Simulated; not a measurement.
# Sr3Hg: a trial structure relaxed, part 4 of 4

Where does Sr3Hg go from the start given, anti-AlF3 type (R-3c, No. 167)?

DFT PBE, scalar-relativistic, plane waves, PAW. Earlier steps stand in the parts before.

## (5) The same system, input altered

The input, input.yaml:

```yaml
crystal:
  lattice:
    - [2.74569829, 1.58522965, 5.19561912]
    - [-2.74569829, 1.58522965, 5.19561912]
    - [0.0, -3.17045929, 5.19561912]
  atoms:
    - { symbol: Sr, position: [0.5742849173, 0.9257150827, 0.25] }
    - { symbol: Sr, position: [0.25, 0.5742849173, 0.9257150827] }
    - { symbol: Sr, position: [0.9257150827, 0.25, 0.5742849173] }
    - { symbol: Sr, position: [0.4257150827, 0.0742849173, 0.75] }
    - { symbol: Sr, position: [0.75, 0.4257150827, 0.0742849173] }
    - { symbol: Sr, position: [0.0742849173, 0.75, 0.4257150827] }
    - { symbol: Hg, position: [0.0, 0.0, 0.0] }
    - { symbol: Hg, position: [0.5, 0.5, 0.5] }
basis:
  ecutwfc: 420
kpoints:
  mp_grid: { grid: [6, 6, 6] }
hamiltonian:
  xc: pbe
scf:
  occupations: { method: gaussian, width: 0.1 }
  max_iter: 100
output:
  forces: true
  eigenvalues: true
  stress: true
```

Started as:

```
$ dft run input.yaml --threads 1 --pin off --max-ram 2560MiB --backend cpu --events-out ev --progress --plain --runs-dir out
```

The program printed (excerpt; [...] marks lines left out):

```text
Warning: RAYON_NUM_THREADS=1 ignored (pool sized by the plan → 1); use --threads N
[...]
Pseudopotentials: kind: paw
Pseudopotential: Sr, paw, valence charge 10, recommended cutoff 420 eV (normal), Sr.paw
Pseudopotential: Hg, paw, valence charge 20, recommended cutoff 420 eV (normal), Hg.paw
Functional definition: PBE
[...]
Crystal: 8 atoms, lattice volume = 135.686 Å³
[...]
  atom   5  Sr    -4.60260184     7.97194023    -0.00000000
  atom   6  Sr    -4.60260184    -7.97194023     0.00000000
  atom   7  Hg     0.00000000     0.00000000    -0.00000000
  atom   8  Hg     0.00000000    -0.00000000     0.00000000
[...]
--- Stress (GPa, compression-positive) ---
      150.192287      -0.000000       0.000000
       -0.000000     150.192287      -0.000000
        0.000000      -0.000000     144.443750
  P = ⅓ Tr σ = 148.2761 GPa (1482.761 kbar)
--- Band table (eV; the first three rows and the last of 32) ---
[...]
```

Run time: 6.5 s. Hardware: 1 thread of Intel Xeon 6975P-C (Granite Rapids), shared host; peak memory 0.53 GiB.

## (6) Checking the result

The program finished normally. It gives a pressure of 148 GPa and a largest force of 9.2 eV/Å, far from the sound run.

The structure was scaled down until the atoms press into each other. The shortest distance in the input is 2.27 Å, between atoms 2 (Sr) and 8 (Hg).

Fix: use the intended lattice or bond lengths.

```tsv
run	ending	energy change	pressure (GPa)	gap (eV)	force (eV/Å)	cycles	time
step 4	converged	0	0.0	0.00	0.00	-	2.3 min
altered	converged	+6.09 eV/atom	148.3	0.00	9.21	7	6.5 s
```

Changing the structure moves the energy by +6.09 eV/atom, and the pressure goes from 0.0 to 148.3 GPa and the largest force goes from 0.00 to 9.21 eV/Å.

## (7) Results

The summary covers parts 1 to 4. Changes of volume or cell count from the first structure of part 1.

Formation energies count from the elements, computed with the same settings in runs not shown here.

```
                          quantity                                                                        value
               cell (conventional)  a = 7.845 Å, b = 7.845 Å, c = 22.267 Å, α = 90.00°, β = 90.00°, γ = 120.00°
                       space group                                                               R-3c (No. 167)
                            volume                                                                49.45 Å³/atom
                   gap on the mesh                                                                 none (metal)
formation energy from the elements                                                               -0.224 eV/atom
```

**Reading.** The space group stayed R-3c, and from the first guess the volume went from 46.16 to 49.45 Å³/atom. With -0.22 eV/atom it lies under the elements, which doesn't yet make it stable against other compounds of them. The runs treat Hg without spin-orbit coupling.
